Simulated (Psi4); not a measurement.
# SiCNCl2F (SMILES N#C[Si](F)(Cl)Cl) at wB97X/cc-pVDZ

What is the vertical ionisation energy of SiCNCl2F at wB97X/cc-pVDZ? 

The calculation is run with Psi4 1.11.

### Step 1. Starting point

SiCNCl2F: 6 atoms, total charge 0, spin state singlet. SMILES: `N#C[Si](F)(Cl)Cl`. The coordinates come from a PBE0-D4/def2-TZVP relaxation.

Bond lengths: N1–C2 1.151 Å, C2–Si3 1.830 Å, Si3–F4 1.572 Å, Si3–Cl5 2.006 Å, Si3–Cl6 2.006 Å. Angles: N1–C2–Si3 179.1°, C2–Si3–F4 107.4°, C2–Si3–Cl5 109.0°, C2–Si3–Cl6 109.0°, F4–Si3–Cl5 109.6°, F4–Si3–Cl6 109.6°, Cl5–Si3–Cl6 112.0°.

### Step 2. Energy and forces at wB97X/cc-pVDZ

job.in

```
memory 2200 mb

molecule molecule1 {
  0 1
  N      1.752600    -1.361000     1.114200
  C      0.923100    -0.763300     0.585900
  Si    -0.381900     0.210300    -0.249400
  F     -1.471500    -0.801900    -0.758800
  Cl     0.422900     1.177100    -1.812500
  Cl    -1.203100     1.474700     1.074300
  symmetry c1
}

set {
  basis cc-pVDZ
  puream true
  e_convergence 1e-09
  d_convergence 1e-08
  scf_type pk
  dft_radial_points 99
  dft_spherical_points 590
}

e, wfn = gradient('wb97x', return_wfn=True)
oeprop(wfn, 'DIPOLE', 'MULLIKEN_CHARGES', 'WIBERG_LOWDIN_INDICES')
```

Run with:

```sh
$ psi4 -i job.in -o job.out -n 1
```

job.out:

```text
[...]
  Running in c1 symmetry.
[...]
  Nuclear repulsion =  414.637220120483050
[...]
  Multiplicity = 1
[...]
  Nalpha       = 35
  Nbeta        = 35
[...]
    Number of basis functions: 96
[...]
   @RKS iter   1: -1402.57830739981750   -5.31926e-01   5.31756e-03 DIIS/ADIIS
[...]
   @RKS iter  12: -1402.69477416605741   -8.41283e-12   4.65199e-09 DIIS
[...]
    Orbital Energies [Eh]
    ---------------------
    Doubly Occupied:
       1A   -101.552489     2A   -101.552472     3A    -66.310746
       4A    -24.800424     5A    -14.452314     6A    -10.324991
       7A     -9.592277     8A     -9.592244     9A     -7.351757
      10A     -7.351738    11A     -7.344611    12A     -7.344591
      13A     -7.344515    14A     -7.344496    15A     -5.547048
      16A     -3.904823    17A     -3.903720    18A     -3.902359
      19A     -1.371284    20A     -1.067966    21A     -1.023924
      22A     -0.995796    23A     -0.754924    24A     -0.660105
      25A     -0.617473    26A     -0.617076    27A     -0.569106
      28A     -0.543920    29A     -0.510554    30A     -0.500473
      31A     -0.492771    32A     -0.486868    33A     -0.472543
      34A     -0.468828    35A     -0.460960
[...]
  @RKS Final Energy: -1402.69477416605741
   => Energetics <=
    Nuclear Repulsion Energy =            414.6372201204830503
    One-Electron Energy =               -2761.1556702336592934
    Two-Electron Energy =                1019.2647976531670793
    DFT Exchange-Correlation Energy =     -75.4411217060482926
    Empirical Dispersion Energy =           0.0000000000000000
    VV10 Nonlocal Energy =                  0.0000000000000000
    Total Energy =                      -1402.6947741660574138
[...]
  -Total Gradient:
     Atom            X                  Y                   Z
    ------   -----------------  -----------------  -----------------
       1       -0.014472827781     0.010594142842    -0.009243256688
       2        0.008610246832    -0.006408845552     0.005513425687
       3       -0.023378092484    -0.016440269386    -0.011431980140
       4        0.028547119208     0.025963111411     0.013401931232
       5       -0.004295305859    -0.005839597275     0.008934513804
       6        0.004845407835    -0.007538118432    -0.007291789730
[...]
 Multipole Moments:
 ------------------------------------------------------------------------------------
     Multipole            Electronic (a.u.)      Nuclear  (a.u.)        Total (a.u.)
 ------------------------------------------------------------------------------------
 L = 1.  Multiply by 2.5417464519 to convert [e a0] to [Debye]
 Dipole X            :         -1.9414940            1.5047054           -0.4367886
 Dipole Y            :          1.1736508           -0.5990592            0.5745916
 Dipole Z            :         -1.2138498            0.9091388           -0.3047110
 Magnitude           :                                                    0.7834466
[...]
  Mulliken Charges: (a.u.)
   Center  Symbol    Alpha    Beta     Spin     Total
       1     N     3.51297  3.51297  0.00000 -0.02594
       2     C     3.09266  3.09266  0.00000 -0.18532
       3    SI     6.65013  6.65013  0.00000  0.69974
       4     F     4.61995  4.61995  0.00000 -0.23989
       5    CL     8.56216  8.56216  0.00000 -0.12433
       6    CL     8.56213  8.56213  0.00000 -0.12425
   Total alpha = 35.00000, Total beta = 35.00000, Total charge =  0.00000
  Wiberg Bond Indices using Orthogonal Lowdin Orbitals:
[...]
```

Wall time 3.2 min (1 thread of AMD EPYC 7R43 (Zen 3), shared host); peak memory 1.3 GiB.

### Step 3. The doublet cation, same level

ccl2fnsi.json

```json
{
  "schema_name": "qcschema_input",
  "schema_version": 1,
  "molecule": {
    "schema_name": "qcschema_molecule",
    "schema_version": 2,
    "symbols": ["N", "C", "Si", "F", "Cl", "Cl"],
    "geometry": [3.31193401, -2.57191726, 2.10553285, 1.74440619, -1.44242795, 1.10719054, -0.72168641, 0.3974094, -0.4712977, -2.78073199, -1.51537138, -1.43392418, 0.79916518, 2.22439662, -3.4251286, -2.2735295, 2.78677912, 2.03013278],
    "molecular_charge": 1,
    "molecular_multiplicity": 2,
    "fix_symmetry": "c1",
    "fix_com": true,
    "fix_orientation": true
  },
  "driver": "gradient",
  "model": {
    "method": "wb97x",
    "basis": "cc-pVDZ"
  },
  "keywords": {
    "reference": "uks",
    "puream": true,
    "e_convergence": 1e-09,
    "d_convergence": 1e-08,
    "scf_type": "pk",
    "dft_radial_points": 99,
    "dft_spherical_points": 590,
    "maxiter": 100
  }
}
```

Run with:

```sh
$ psi4 --qcschema ccl2fnsi.json -n 1 --memory 2200MB
```

stdout:

```text
[...]
  Running in c1 symmetry.
[...]
  Nuclear repulsion =  414.637220101123148
[...]
  Multiplicity = 2
[...]
  Nalpha       = 35
  Nbeta        = 34
[...]
    Number of basis functions: 96
[...]
   @UKS iter   1: -1402.07022131941153   -2.38400e-02   5.67346e-03 DIIS/ADIIS
[...]
   @UKS iter  28: -1402.22448726238508   -1.50067e-11   9.99166e-09 DIIS
[...]
   @S^2 Observed:                7.624356703E-01
[...]
    Orbital Energies [Eh]
    ---------------------
    Alpha Occupied:
       1A   -101.827877     2A   -101.827767     3A    -66.526118
       4A    -24.991391     5A    -14.656613     6A    -10.522827
       7A     -9.864795     8A     -9.864687     9A     -7.626370
      10A     -7.626256    11A     -7.621077    12A     -7.620973
      13A     -7.614156    14A     -7.614054    15A     -5.763064
      16A     -4.120471    17A     -4.120367    18A     -4.117867
      19A     -1.560002    20A     -1.285170    21A     -1.267411
      22A     -1.258643    23A     -0.964791    24A     -0.860086
      25A     -0.832353    26A     -0.829364    27A     -0.773141
      28A     -0.763819    29A     -0.753417    30A     -0.741313
      31A     -0.732314    32A     -0.717522    33A     -0.685128
      34A     -0.680595    35A     -0.674424
[...]
  @UKS Final Energy: -1402.22448726238508
   => Energetics <=
    Nuclear Repulsion Energy =            414.6372201011231482
    One-Electron Energy =               -2744.9722005926278143
    Two-Electron Energy =                1003.3448979877730380
    DFT Exchange-Correlation Energy =     -75.2344047586533691
    Empirical Dispersion Energy =           0.0000000000000000
    VV10 Nonlocal Energy =                  0.0000000000000000
    Total Energy =                      -1402.2244872623850824
  UHF NO Occupations:
  HONO-2 :   33  A 1.9980751
  HONO-1 :   34  A 1.9962976
[...]
 Multipole Moments:
 ------------------------------------------------------------------------------------
     Multipole            Electronic (a.u.)      Nuclear  (a.u.)        Total (a.u.)
 ------------------------------------------------------------------------------------
 L = 1.  Multiply by 2.5417464519 to convert [e a0] to [Debye]
 Dipole X            :         25.9452120          -26.5444159           -0.5992039
 Dipole Y            :        -48.5146762           50.4573882            1.9427120
 Dipole Z            :         21.2738788          -21.8365412           -0.5626624
 Magnitude           :                                                    2.1094464
[...]
  -Total Gradient:
     Atom            X                  Y                   Z
    ------   -----------------  -----------------  -----------------
       1       -0.028758383142     0.020954230617    -0.018346599276
       2        0.028575887315    -0.026392253948     0.018819616903
       3       -0.020603726336     0.031194398587    -0.014852600021
       4        0.020823286478     0.013339517575     0.010362902976
       5       -0.004301443228    -0.018620572754     0.009399074722
       6        0.004099365160    -0.020166796124    -0.005509009878
[...]
```

The result, in JSON:

```text
{
 "driver": "gradient",
 "model": {
  "method": "wb97x",
  "basis": "cc-pVDZ"
 },
 "success": true,
 "return_result": [-0.0287583831417918, 0.02095423061727192, -0.018346599275505526, 0.028575887315159643, -0.02639225394755043, 0.018819616903103353, -0.020603726335749813, 0.03119439858746903, -0.014852600020553462, 0.020823286478178077, 0.013339517574538134, 0.010362902976229438, -0.00430144322781667, -0.018620572754477524, 0.009399074722436063, 0.004099365159623225, -0.02016679612426346, -0.005509009877972204],
 "properties": {
  "calcinfo_nbasis": 96,
  "calcinfo_nmo": 96,
  "calcinfo_nalpha": 35,
  "calcinfo_nbeta": 34,
  "calcinfo_natom": 6,
  "nuclear_repulsion_energy": 414.63722010112315,
  "return_energy": -1402.224487262385,
  "return_gradient": [-0.0287583831417918, 0.02095423061727192, -0.018346599275505526, 0.028575887315159643, -0.02639225394755043, 0.018819616903103353, -0.020603726335749813, 0.03119439858746903, -0.014852600020553462, 0.020823286478178077, 0.013339517574538134, 0.010362902976229438, -0.00430144322781667, -0.018620572754477524, 0.009399074722436063, 0.004099365159623225, -0.02016679612426346, -0.005509009877972204],
  "scf_one_electron_energy": -2744.972200592628,
  "scf_two_electron_energy": 1003.344897987773,
  "scf_xc_energy": -75.23440475865337,
  "scf_dipole_moment": [-0.5992038656085654, 1.9427120061170626, -0.5626623655094996],
  "scf_total_energy": -1402.224487262385,
  "scf_total_gradient": [-0.0287583831417918, 0.02095423061727192, -0.018346599275505526, 0.028575887315159643, -0.02639225394755043, 0.018819616903103353, -0.020603726335749813, 0.03119439858746903, -0.014852600020553462, 0.020823286478178077, 0.013339517574538134, 0.010362902976229438, -0.00430144322781667, -0.018620572754477524, 0.009399074722436063, 0.004099365159623225, -0.02016679612426346, -0.005509009877972204],
  "scf_iterations": 28
 }
}
```

Run time: 4.2 min. Hardware: 1 thread of AMD EPYC 7R43 (Zen 3), shared host; peak memory 1.3 GiB.

### Step 4. What came out

Level: wB97X/cc-pVDZ.

| quantity | value |
| --- | --- |
| singlet SiCNCl2F: total energy | -1402.69477 Eh |
| singlet SiCNCl2F: dipole moment | 1.99 D |
| singlet SiCNCl2F: HOMO energy | -12.54 eV |
| singlet SiCNCl2F: LUMO energy | 1.00 eV |
| singlet SiCNCl2F: HOMO–LUMO gap | 13.54 eV |
| singlet SiCNCl2F: largest force on an atom | 2.101 eV/Å |
| doublet cation: total energy | -1402.22449 Eh |
| doublet cation: HOMO energy (highest over α and β) | -17.77 eV |
| doublet cation: LUMO energy (lowest over α and β) | -13.03 eV |
| doublet cation: ⟨S²⟩ | 0.762 |
| doublet cation: largest force on an atom | 2.222 eV/Å |
| vertical ionisation energy (to the doublet cation) | 12.797 eV |

**Reading.** The vertical ionisation energy comes to 12.80 eV (295 kcal/mol). The largest force (singlet SiCNCl2F) is 2.10 eV/Å: the shape isn't a stationary point for this species at this level. The negative HOMO energy of the first species, 12.54 eV, lies 0.25 eV below that difference. Mulliken charges (singlet SiCNCl2F) run from -0.24 on F4 to +0.70 on Si3; they depend strongly on the basis.
